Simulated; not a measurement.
# HBr: the cost of one run

Method: DFT PBE, scalar-relativistic, plane waves, PAW.

**1. The system as given**

The structure is orthorhombic, space group Fmmm (No. 69). The conventional cell has a = 5.555 Å, b = 5.640 Å, c = 6.063 Å, α = 90.00°, β = 90.00°, γ = 90.00°. Around H (site symmetry mmm) lie 6 Br at 2.78 to 3.03 Å. Around Br (site symmetry mmm) lie 6 H at 2.78 to 3.03 Å.

As a file:

```xyz
2
Lattice="0.0000 2.8200 3.0315 2.7775 0.0000 3.0315 2.7775 2.8200 0.0000" Properties=species:S:1:pos:R:3 pbc="T T T"
H     0.0000    0.0000    0.0000
Br    2.7775    2.8200    3.0315
```

This is candidate A: structure reported for this formula (Fmmm, No. 69).

(A quick probe on a coarse mesh, which set the mesh and smearing, is not shown.)

**3. Rough relaxation on the coarse mesh (candidate A)**

input.yaml reads:

```yaml
crystal:
  lattice:
    - [0.0, 2.82, 3.0315]
    - [2.7775, 0.0, 3.0315]
    - [2.7775, 2.82, 0.0]
  atoms:
    - { symbol: H, position: [0.0, 0.0, 0.0] }
    - { symbol: Br, position: [0.5, 0.5, 0.5] }
basis:
  ecutwfc: 420
kpoints:
  mp_grid: { grid: [6, 6, 6] }
hamiltonian:
  xc: pbe
scf:
  occupations: { method: gaussian, width: 0.1 }
  lower_state_search: "off"
output:
  forces: true
  stress: true
  eigenvalues: true
relax:
  adjacent_minimum: "off"
  f_tol: 0.04
  max_steps: 70
  cell: { stress_tol: 0.4 }
```

Run with:

```
$ dft run input.yaml --threads 1 --pin off --max-ram 2560MiB --backend cpu --events-out ev --progress --plain --runs-dir out
```

Q: Estimate wall time and peak memory on 1 thread of Intel Xeon Platinum 8375C at 2.90GHz (Ice Lake), shared host.

About 29 s, with a peak of 0.37 GiB.
